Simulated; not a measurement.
# AcAgS2 (NaFeO2 type): response to moved atoms and strain

Aim: move atoms of AcAgS2 (NaFeO2 type) or strain its cell, and read the forces, the stress and the rise in energy. The start comes from a prototype table, not from a measured structure.

Method: DFT PBE, scalar-relativistic, plane waves, PAW.

2 further runs of the same task are left out: 2 that didn't finish.

### 1 The structure to begin with

It takes space group R-3m (No. 166, trigonal). Conventional cell: a = 4.410 Å, b = 4.410 Å, c = 17.704 Å, α = 90.00°, β = 90.00°, γ = 120.00°. Ag (site symmetry -3m) is surrounded by 6 S at 2.91 Å. Ac (site symmetry -3m) has 6 S at 2.98 Å as nearest neighbours. S (site symmetry 3m) is surrounded by 3 Ag at 2.91 Å and 3 Ac at 2.98 Å.

Coordinates:

```cif
data_structure
_symmetry_space_group_name_H-M 'P 1'
_symmetry_Int_Tables_number 1
_cell_length_a 6.4272
_cell_length_b 6.4272
_cell_length_c 6.4272
_cell_angle_alpha 40.131
_cell_angle_beta 40.131
_cell_angle_gamma 40.131
_cell_volume 99.41
loop_
_atom_site_label
_atom_site_type_symbol
_atom_site_fract_x
_atom_site_fract_y
_atom_site_fract_z
_atom_site_occupancy
Ag1 Ag 0.50000 0.50000 0.50000 1
Ac1 Ac 0.00000 0.00000 0.00000 1
S1 S 0.24571 0.24571 0.24571 1
S2 S 0.75429 0.75429 0.75429 1
```

This cell comes from an earlier session at PBE: 24.851 Å³/atom at -0.02 GPa, on a 6×6×6 mesh.

The changes: atom 1 (Ag) moved 0.08 Å along y; atom 3 (S) moved 0.08 Å along x; strain e5 = -0.02, atoms carried along; strain e5 = +0.02, atoms carried along; all atoms moved at random (σ = 0.15 Å), cell strained at random (1 %); all atoms moved at random (σ = 0.03 Å), cell strained at random (1 %).

### 2 Atom 1 (Ag) moved 0.08 Å along y

File input.yaml:

```yaml
crystal:
  lattice:
    - [2.205145959, 1.273141613, 5.9012890959]
    - [-2.205145959, 1.273141613, 5.9012890959]
    - [0.0, -2.546283226, 5.9012890959]
  atoms:
    - { symbol: Ag, position: [0.510472781, 0.510472781, 0.4790544379] }
    - { symbol: Ac, position: [0.0, 0.0, 0.0] }
    - { symbol: S, position: [0.2457065537, 0.2457065537, 0.2457065537] }
    - { symbol: S, position: [0.7542934463, 0.7542934463, 0.7542934463] }
basis:
  ecutwfc: 600
  ecutrho_ratio: 5
kpoints:
  mp_grid: { grid: [6, 6, 6] }
hamiltonian:
  xc: pbe
scf:
  occupations: { method: gaussian, width: 0.05 }
output:
  forces: true
  stress: true
  eigenvalues: true
  write_density: true
  write_potential: true
  elf: true
  volumetric_format: npy
```

Launch:

```console
dft run input.yaml --threads 2 --pin off --max-ram 3072MiB --backend cpu --events-out ev --progress --plain --runs-dir out
```

The log of the run:

```text
Warning: RAYON_NUM_THREADS=2 ignored (pool sized by the plan → 2); use --threads N
basis.fft_grid_basis auto: the FFT boxes are laid along the combinations [[1, -1, 0], [0, 1, 0], [0, -1, 1]] of the cell's own vectors, 4.410, 6.427 and 4.410 Å long. The dense box has 40×60×40 points. Along the cell's own vectors, as sized, it would have 60×60×60, 2.25 times as many. Of the 2 symmetry operations that the crystal satisfies within crystal.symmetry.tolerance (time reversal apart; of a slab, those that keep its plane) the dense box along the cell's own vectors carries 2, and the one as laid loses 1 of those. basis.fft_grid_basis: typed keeps the cell's own vectors: state it where this run's energies or levels are differenced outside the engine with another run's, or held beside a run that keeps those vectors. Those combinations have planes normal to reciprocal vector 3, as the cell's own vectors have. Each planar average written beside output.write_density, output.write_potential has a row for each plane of the box: 40. The volumetric files lie along those combinations, not along the cell's own vectors: a cube or XSF file states them, and fields.json those of NumPy files.
Engine: dft, aarch64-unknown-linux-gnu
Pseudopotentials: kind: paw
Pseudopotential: Ag, paw, valence charge 19, recommended cutoff 420 eV (normal), Ag.paw
Pseudopotential: Ac, paw, valence charge 21, recommended cutoff 590 eV (normal), Ac.paw
Pseudopotential: S, paw, valence charge 6, recommended cutoff 420 eV (normal), S.paw
Functional definition: PBE
  parameter kappa = 0.804
  parameter beta = 0.06672455060314922
  exchange = pbe_x(kappa = kappa, mu = beta*pi^2/3)
  correlation = pbe_c(beta = beta)
Crystal: 4 atoms, lattice volume = 99.406 Å³
Basis set: ecut = 600 eV, 3329 PW (Γ), FFT grids on a1−a2, a2, −a2+a3, exchange–correlation on 80×120×80 points (8 copies of the dense FFT grid, shifted against one another)
Bands: 32, of which v1, the nominal top of the filled ones, is band 26 counted from 1 (25 counted from 0)
Symmetry: 2 space group operations
Space group: Cm (ITA 8), of the structure as read, at distance tolerance 4.6e-5 Å
k-points: 68 of 216 (time reversal used)
Non-local potential: Ag, projectors of the file, l = 0: 3, l = 1: 2, l = 2: 2, l = 3: 1
Non-local potential: Ac, projectors of the file, l = 0: 3, l = 1: 3, l = 2: 3, l = 3: 3
Non-local potential: S, projectors of the file, l = 0: 2, l = 1: 2, l = 2: 2
PAW form: soft (Blöchl's): semilocal exchange-correlation on the pseudo side does not see the compensation charge
PAW one-centre angular grid: Ag, 590 points (default); XC on 64 Gauss nodes
PAW one-centre angular grid: Ac, 590 points (default); XC on 64 Gauss nodes
PAW one-centre angular grid: S, 110 points (default); XC on 64 Gauss nodes
Initial density: superposition of atomic densities (chi_scale 0.1, normalization cell, long waves kept (reshape's long-wave potential 0.02 eV rms))
Initial wavefunctions: pseudopotential atomic-orbital guess
Functional: x = pbe(κ = 0.804, μ = 0.2195149727645171), c = pbe(β = 0.06672455060314922)
SCF iter   1: F=—  HF=-25438.046103 eV  |F-HF|=—  |Δ(HF+E_count)|=         —  Δρ=8.36e-2  dr2=1.99e1  ethr=3.10e-3  ⟨swp⟩=14.3  Hψ=13635  notcnv=0
preconditioner: auto → Resta (q_TF=auto, 2.449 Å⁻¹)  ε∞=7.4  [insulator: Δε(μ)=0.637 eV  Ē_g=8.320 eV  σ=0.050 eV  W_gap=1.00  n_scr=28 (ndim 8)  ℏωp=21.1 eV  f_vac=0.000  D(μ)=0.00/eV (n_scr^D=0)  ε∞_Penn≈7.4]
SCF iter   2: F=—  HF=-25435.504060 eV  |F-HF|=—  |Δ(HF+E_count)|=    2.54e0  Δρ=3.48e-2  dr2=4.24e0  ethr=3.10e-3  ⟨swp⟩=4.0  Hψ=4470  notcnv=0  defer=117
SCF iter   3: F=—  HF=-25434.636253 eV  |F-HF|=—  |Δ(HF+E_count)|=   8.68e-1  Δρ=1.43e-2  dr2=5.92e-1  ethr=3.10e-3  ⟨swp⟩=3.8  Hψ=4025  notcnv=0  defer=118
SCF iter   4: F=—  HF=-25434.481116 eV  |F-HF|=—  |Δ(HF+E_count)|=   1.55e-1  Δρ=3.57e-3  dr2=1.45e-2  ethr=1.14e-3  ⟨swp⟩=3.6  Hψ=3635  notcnv=0  defer=118
SCF iter   5: F=—  HF=-25434.477776 eV  |F-HF|=—  |Δ(HF+E_count)|=   3.34e-3  Δρ=1.06e-3  dr2=1.20e-3  ethr=2.78e-5  ⟨swp⟩=2.9  Hψ=4142  notcnv=0  defer=118
SCF iter   6: F=—  HF=-25434.477746 eV  |F-HF|=—  |Δ(HF+E_count)|=   2.98e-5  Δρ=2.84e-4  dr2=7.80e-5  ethr=2.31e-6  ⟨swp⟩=2.0  Hψ=3205  notcnv=0  defer=118
SCF iter   7: F=—  HF=-25434.477752 eV  |F-HF|=—  |Δ(HF+E_count)|=   6.26e-6  Δρ=5.99e-5  dr2=4.69e-6  ethr=1.50e-7  ⟨swp⟩=2.0  Hψ=3339  notcnv=0  defer=118
SCF iter   8: F=—  HF=-25434.477755 eV  |F-HF|=—  |Δ(HF+E_count)|=   2.86e-6  Δρ=1.73e-5  dr2=4.00e-7  ethr=9.03e-9  ⟨swp⟩=2.0  Hψ=3069  notcnv=0  defer=118
SCF iter   9: F=-25434.477756 eV  HF=-25434.477756 eV  |F-HF|=1.35e-8  |Δ(HF+E_count)|=   2.10e-7  Δρ=4.21e-6  dr2=2.22e-8  ethr=1.92e-10  ⟨swp⟩=20.6  Hψ=20251  notcnv=0
SCF 1 converged in 9 iterations: F = -25434.477756 eV  dr2 = 2.22e-8
SCF converged after 9 iterations
Free energy (F): -25434.477756 eV
Harris-Foulkes:  -25434.477756 eV  (|F-HF|=1.35e-8)
Internal energy: -25434.477756 eV  (E = F + TS)
E sigma→0 (E₀):  -25434.477756 eV
Fermi energy:    10.854634 eV
--- Per-component energies (eV) ---
  E_band       = -959.665151
  E_kinetic    = 1139.152183
  E_local      = -6638.222416  (includes V_loc(G=0)·N_el)
  E_nonlocal   = 770.739548
  E_hartree    = 2631.455432
  E_xc         = -997.078214
  E_vxc        = -632.180950  (∫ρ·V_xc dr)
  E_paw        = -16755.999870  (= ΣΔE_a)
  E_vpaw       = -862.071825  (= ΣTr[D̂ρ^β])
  E_aug_tail   = 0.000653  (compensation charges beyond the density's cutoff)
  E_ewald      = -5584.525072
  E_smearing   = -0.000000  (= −TS)
  E_closure    = 0.000000  (closes the sum)
  Σ components = -25434.477756   (vs F -25434.477756, Δ=0.00e0)
--- Forces (eV/Å), atoms counted from 1 ---
  atom   1  Ag    -0.00000000     0.00528528     0.00067872
  atom   2  Ac    -0.00000000     0.01498938     0.00022585
  atom   3  S     -0.00000000    -0.01456759    -0.00451411
  atom   4  S      0.00000000    -0.00570737     0.00360990
  max |Σ_I F_I| component: 3.61e-7 eV/Å
--- Stress (GPa, compression-positive) ---
       -0.012936      -0.000000      -0.000000
       -0.000000       0.018621      -0.008839
       -0.000000      -0.008839       0.033075
  P = ⅓ Tr σ = 0.0129 GPa (0.129 kbar)
--- Band table (eV; the first three rows and the last of 68) ---
  k-point 0: bands = ["-80.2207", "-63.1356", "-63.1263", "-63.1263", "-63.1064", "-63.1064", "-43.7741", "-43.7114", "-43.7107", "-23.9741", "-4.3147", "-3.6180", "-3.6179", "-1.8579", "-0.3095", "5.9337", "6.2794", "6.2795", "7.2227", "7.2232", "7.7822", "8.7882", "8.7989", "8.9430", "8.9469", "9.5233", "11.7872", "13.5746", "13.5867", "13.7062", "15.0934", "15.6574"]
  k-point 1: bands = ["-80.2207", "-63.1356", "-63.1263", "-63.1263", "-63.1064", "-63.1064", "-43.7741", "-43.7114", "-43.7107", "-23.9689", "-4.2331", "-3.9512", "-3.6543", "-1.4706", "-0.5224", "6.1844", "6.3909", "6.6016", "7.0945", "7.1931", "7.6132", "8.1138", "8.4512", "8.7221", "9.2903", "9.7376", "12.5920", "13.0569", "13.7944", "14.1816", "15.1125", "15.4024"]
  k-point 2: bands = ["-80.2207", "-63.1356", "-63.1263", "-63.1263", "-63.1064", "-63.1064", "-43.7741", "-43.7116", "-43.7107", "-23.9584", "-4.4362", "-4.0133", "-3.7255", "-1.2647", "-0.5464", "6.5684", "6.6055", "6.6259", "7.0810", "7.2020", "7.4678", "7.9566", "7.9654", "8.3580", "9.4071", "9.7167", "12.7355", "13.2283", "14.4552", "14.6393", "15.8332", "15.9485"]
  k-point 67: bands = ["-80.2207", "-63.1356", "-63.1263", "-63.1263", "-63.1064", "-63.1064", "-43.7741", "-43.7114", "-43.7107", "-23.9740", "-4.4245", "-3.6201", "-3.6201", "-1.3922", "-0.6883", "6.5319", "6.5400", "6.7360", "7.2560", "7.2567", "7.7517", "7.7727", "7.8955", "7.8990", "9.8478", "9.8492", "12.7299", "13.2745", "13.2770", "13.6401", "15.0621", "15.4395"]
```

Wall time 30 s (2 threads of Arm Neoverse V1, shared host); peak memory 0.71 GiB.

Read off: volume 24.851 Å³/atom, pressure 0.01 GPa, mesh gap 1.87 eV.

Axes a, b and c in the maps are those of this run's conventional cell (a, b, c = 7.639, 4.410, 6.427 Å).

Density in a lattice plane of the grid's cell (edges 7.64 and 6.43 Å, at 0.000 of the third edge), which holds Ag and Ac and S.

Values in e/Å³, 10 rows by 12 columns:
```
 4.28  0.78  0.26  0.52  0.56  0.23  0.07  0.04  0.04  0.06  0.47  2.91
 0.32  0.22  0.81  0.89  1.08  0.30  0.07  0.05  0.05  0.06  0.18  0.41
 0.06  0.32  1.08  0.50  0.86  0.20  0.21  0.25  0.11  0.05  0.03  0.04
 0.06  0.26  0.74  0.68  0.26  0.73  5.67  2.76  0.20  0.04  0.03  0.03
 0.06  0.09  0.13  0.11  0.28  7.22 20.57  3.52  0.15  0.10  0.13  0.09
 0.06  0.03  0.03  0.06  0.38  4.32  4.28  0.38  0.24  0.67  0.74  0.26
 0.06  0.04  0.04  0.06  0.14  0.27  0.17  0.19  0.86  0.51  1.08  0.32
 0.32  0.42  0.18  0.06  0.05  0.05  0.07  0.30  1.09  0.89  0.82  0.22
 4.28  2.91  0.47  0.06  0.04  0.04  0.07  0.23  0.56  0.52  0.26  0.78
46.62  4.78  0.40  0.10  0.13  0.11  0.09  0.11  0.13  0.10  0.40  4.78
```
Columns run along the first of these edges and rows up along the second, over one cell in 12 and 10 even steps from the bottom left corner. Atoms in the plane (fractional): Ag at (0.49, 0.50), Ac at (0.00, 0.00), S at (0.75, 0.26), S at (0.25, 0.74).

ELF in the same plane.

Values, 10 rows by 12 columns:
```
0.50 0.58 0.34 0.82 0.84 0.67 0.14 0.06 0.06 0.04 0.58 0.61
0.42 0.28 0.84 0.36 0.77 0.73 0.16 0.08 0.07 0.04 0.25 0.63
0.09 0.75 0.71 0.13 0.84 0.33 0.16 0.19 0.12 0.05 0.02 0.03
0.11 0.71 0.87 0.86 0.40 0.25 0.55 0.46 0.15 0.05 0.03 0.03
0.05 0.27 0.55 0.24 0.16 0.59 0.86 0.49 0.11 0.27 0.55 0.26
0.11 0.03 0.04 0.08 0.22 0.52 0.52 0.18 0.47 0.86 0.87 0.70
0.09 0.03 0.03 0.07 0.14 0.20 0.14 0.37 0.85 0.13 0.71 0.75
0.42 0.63 0.25 0.04 0.07 0.08 0.16 0.75 0.78 0.36 0.84 0.29
0.50 0.60 0.58 0.04 0.06 0.06 0.14 0.67 0.84 0.83 0.35 0.58
0.00 0.49 0.40 0.21 0.54 0.29 0.08 0.29 0.54 0.22 0.39 0.49
```
Columns run along the first of these edges and rows up along the second, over one cell in 12 and 10 even steps from the bottom left corner. Atoms in the plane (fractional): Ag at (0.49, 0.50), Ac at (0.00, 0.00), S at (0.75, 0.26), S at (0.25, 0.74).

Both are smooth fields of the valence electrons: close to the nuclei they are not physical.

Outside the cores ELF peaks at 0.87 in the shell around S, 0.9 Å from S.

### 3 Atom 3 (S) moved 0.08 Å along x

File input.yaml:

```yaml
crystal:
  lattice:
    - [2.205145959, 1.273141613, 5.9012890959]
    - [-2.205145959, 1.273141613, 5.9012890959]
    - [0.0, -2.546283226, 5.9012890959]
  atoms:
    - { symbol: Ag, position: [0.5, 0.5, 0.5] }
    - { symbol: Ac, position: [0.0, 0.0, 0.0] }
    - { symbol: S, position: [0.2638459425, 0.2275671649, 0.2457065537] }
    - { symbol: S, position: [0.7542934463, 0.7542934463, 0.7542934463] }
basis:
  ecutwfc: 600
  ecutrho_ratio: 5
kpoints:
  mp_grid: { grid: [6, 6, 6] }
hamiltonian:
  xc: pbe
scf:
  occupations: { method: gaussian, width: 0.05 }
output:
  forces: true
  stress: true
  eigenvalues: true
```

Launch:

```console
dft run input.yaml --threads 2 --pin off --max-ram 3072MiB --backend cpu --events-out ev --progress --plain --runs-dir out
```

The log of the run, cut to the lines that bear on the results:

```text
Warning: RAYON_NUM_THREADS=2 ignored (pool sized by the plan → 2); use --threads N
[...]
[... 5 set-up lines as earlier in the session ...]
[...]
Crystal: 4 atoms, lattice volume = 99.406 Å³
Basis set: ecut = 600 eV, 3329 PW (Γ), FFT grids on a1−a3, a2−a3, a3, exchange–correlation on 80×80×120 points (8 copies of the dense FFT grid, shifted against one another)
Bands: 32, of which v1, the nominal top of the filled ones, is band 26 counted from 1 (25 counted from 0)
Symmetry: 1 space group operations
Space group: P1 (ITA 1), of the structure as read, at distance tolerance 4.6e-5 Å
k-points: 112 of 216 (time reversal used)
[...]
SCF iter   1: F=—  HF=-25438.038996 eV  |F-HF|=—  |Δ(HF+E_count)|=         —  Δρ=8.37e-2  dr2=1.99e1  ethr=3.10e-3  ⟨swp⟩=14.1  Hψ=22634  notcnv=0
[...]
SCF iter   9: F=-25434.467479 eV  HF=-25434.467479 eV  |F-HF|=1.32e-8  |Δ(HF+E_count)|=   2.06e-7  Δρ=4.31e-6  dr2=2.34e-8  ethr=1.92e-10  ⟨swp⟩=14.9  Hψ=21027  notcnv=0
[...]
SCF converged after 9 iterations
Free energy (F): -25434.467479 eV
[...]
E sigma→0 (E₀):  -25434.467479 eV
Fermi energy:    10.860186 eV
[...]
--- Forces (eV/Å), atoms counted from 1 ---
  atom   1  Ag    -0.01017121    -0.00422408    -0.00338539
  atom   2  Ac     0.17618801     0.01945906     0.02296091
  atom   3  S     -0.25170611    -0.01835668    -0.02800049
  atom   4  S      0.08569972     0.00312249     0.00842671
[...]
--- Stress (GPa, compression-positive) ---
        0.067181       0.613983       0.731610
        0.613983       0.017770       0.045974
        0.731610       0.045974       0.089171
  P = ⅓ Tr σ = 0.0580 GPa (0.580 kbar)
--- Band table (eV; the first three rows and the last of 112) ---
[...]
```

It took 35 s on 2 threads of Arm Neoverse V1, shared host; peak memory 0.83 GiB.

Read off: volume 24.851 Å³/atom, pressure 0.06 GPa, gap on the mesh 1.85 eV.

Forces on the atoms, as numbers:

```
atom  x (eV/Å)  y (eV/Å)  z (eV/Å)
 Ag1    -0.010    -0.004    -0.003
 Ac2     0.176     0.019     0.023
  S3    -0.252    -0.018    -0.028
  S4     0.086     0.003     0.008
```

### 4 Strain e5 = -0.02, atoms carried along

File input.yaml:

```yaml
crystal:
  lattice:
    - [2.146133068, 1.273141613, 5.8792376363]
    - [-2.2641588499, 1.273141613, 5.9233405555]
    - [-0.059012891, -2.546283226, 5.9012890959]
  atoms:
    - { symbol: Ag, position: [0.5, 0.5, 0.5] }
    - { symbol: Ac, position: [0.0, 0.0, 0.0] }
    - { symbol: S, position: [0.2457065537, 0.2457065537, 0.2457065537] }
    - { symbol: S, position: [0.7542934463, 0.7542934463, 0.7542934463] }
basis:
  ecutwfc: 600
  ecutrho_ratio: 5
kpoints:
  mp_grid: { grid: [6, 6, 6] }
hamiltonian:
  xc: pbe
scf:
  occupations: { method: gaussian, width: 0.05 }
output:
  forces: true
  stress: true
  eigenvalues: true
```

Launch:

```console
dft run input.yaml --threads 2 --pin off --max-ram 3072MiB --backend cpu --events-out ev --progress --plain --runs-dir out
```

The log of the run, cut to the lines that bear on the results:

```text
Warning: RAYON_NUM_THREADS=2 ignored (pool sized by the plan → 2); use --threads N
[...]
[... 5 set-up lines as earlier in the session ...]
[...]
Crystal: 4 atoms, lattice volume = 99.396 Å³
Basis set: ecut = 600 eV, 3309 PW (Γ), FFT grids on a1−a3, a2−a3, a1, exchange–correlation on 80×80×120 points (8 copies of the dense FFT grid, shifted against one another)
Bands: 32, of which v1, the nominal top of the filled ones, is band 26 counted from 1 (25 counted from 0)
[... 1 set-up line as earlier in the session ...]
Space group: P-1 (ITA 2), of the structure as read, at distance tolerance 4.6e-5 Å
k-points: 112 of 216
[...]
SCF iter   1: F=—  HF=-25438.036159 eV  |F-HF|=—  |Δ(HF+E_count)|=         —  Δρ=8.35e-2  dr2=1.99e1  ethr=3.10e-3  ⟨swp⟩=14.1  Hψ=22479  notcnv=0
[...]
SCF iter   9: F=-25434.473465 eV  HF=-25434.473465 eV  |F-HF|=1.31e-8  |Δ(HF+E_count)|=   2.03e-7  Δρ=4.20e-6  dr2=2.23e-8  ethr=1.92e-10  ⟨swp⟩=14.7  Hψ=20749  notcnv=0
[...]
SCF converged after 9 iterations
Free energy (F): -25434.473465 eV
[...]
E sigma→0 (E₀):  -25434.473465 eV
Fermi energy:    10.872014 eV
[...]
--- Forces (eV/Å), atoms counted from 1 ---
  atom   1  Ag     0.00000000     0.00000000     0.00000000
  atom   2  Ac     0.00000000     0.00000000     0.00000000
  atom   3  S     -0.11347872    -0.00450609    -0.01071282
  atom   4  S      0.11347872     0.00450609     0.01071282
[...]
--- Stress (GPa, compression-positive) ---
        0.003419       0.065215       0.652629
        0.065215      -0.011305       0.002448
        0.652629       0.002448       0.036420
  P = ⅓ Tr σ = 0.0095 GPa (0.095 kbar)
--- Band table (eV; the first three rows and the last of 112) ---
[...]
```

Run time: 21 s. Hardware: 2 threads of Arm Neoverse V1, shared host; peak memory 0.86 GiB.

This gives: volume 24.849 Å³/atom, pressure 0.01 GPa, mesh gap 1.83 eV.

Forces on the atoms, as numbers:

```
atom  x (eV/Å)  y (eV/Å)  z (eV/Å)
  S3    -0.113    -0.005    -0.011
  S4     0.113     0.005     0.011
```

### 5 Strain e5 = +0.02, atoms carried along

Edit input.yaml of step 4 so:

```diff
@@ -2,5 +2,5 @@
   lattice:
-    - [2.146133068, 1.273141613, 5.8792376363]
-    - [-2.2641588499, 1.273141613, 5.9233405555]
-    - [-0.059012891, -2.546283226, 5.9012890959]
+    - [2.2641588499, 1.273141613, 5.9233405555]
+    - [-2.146133068, 1.273141613, 5.8792376363]
+    - [0.059012891, -2.546283226, 5.9012890959]
   atoms:
```

Launch:

```console
dft run input.yaml --threads 2 --pin off --max-ram 3072MiB --backend cpu --events-out ev --progress --plain --runs-dir out
```

The log of the run, cut to the lines that bear on the results:

```text
Warning: RAYON_NUM_THREADS=2 ignored (pool sized by the plan → 2); use --threads N
[...]
[... 5 set-up lines as earlier in the session ...]
[...]
Crystal: 4 atoms, lattice volume = 99.396 Å³
Basis set: ecut = 600 eV, 3309 PW (Γ), FFT grids on a1−a3, a2−a3, a2, exchange–correlation on 80×80×120 points (8 copies of the dense FFT grid, shifted against one another)
Bands: 32, of which v1, the nominal top of the filled ones, is band 26 counted from 1 (25 counted from 0)
[... 2 set-up lines as earlier in the session ...]
k-points: 112 of 216
[...]
SCF iter   1: F=—  HF=-25438.034980 eV  |F-HF|=—  |Δ(HF+E_count)|=         —  Δρ=8.34e-2  dr2=1.98e1  ethr=3.10e-3  ⟨swp⟩=14.0  Hψ=22391  notcnv=0
[...]
SCF iter   9: F=-25434.473465 eV  HF=-25434.473465 eV  |F-HF|=1.31e-8  |Δ(HF+E_count)|=   1.99e-7  Δρ=4.18e-6  dr2=2.21e-8  ethr=1.92e-10  ⟨swp⟩=14.8  Hψ=20911  notcnv=0
[...]
SCF converged after 9 iterations
Free energy (F): -25434.473465 eV
[...]
E sigma→0 (E₀):  -25434.473465 eV
Fermi energy:    10.872013 eV
[...]
--- Forces (eV/Å), atoms counted from 1 ---
  atom   1  Ag     0.00000000     0.00000000     0.00000000
  atom   2  Ac     0.00000000     0.00000000     0.00000000
  atom   3  S      0.11347866    -0.00450605    -0.01071310
  atom   4  S     -0.11347866     0.00450605     0.01071310
[...]
--- Stress (GPa, compression-positive) ---
        0.003421      -0.065215      -0.652629
       -0.065215      -0.011304       0.002448
       -0.652629       0.002448       0.036422
  P = ⅓ Tr σ = 0.0095 GPa (0.095 kbar)
--- Band table (eV; the first three rows and the last of 112) ---
[...]
```

It took 21 s on 2 threads of Arm Neoverse V1, shared host; peak memory 0.86 GiB.

Read off: volume 24.849 Å³/atom, pressure 0.01 GPa, mesh gap 1.83 eV.

Forces on the atoms, as numbers:

```
atom  x (eV/Å)  y (eV/Å)  z (eV/Å)
  S3     0.113    -0.005    -0.011
  S4    -0.113     0.005     0.011
```

(Part 1 of 2 ends here.)
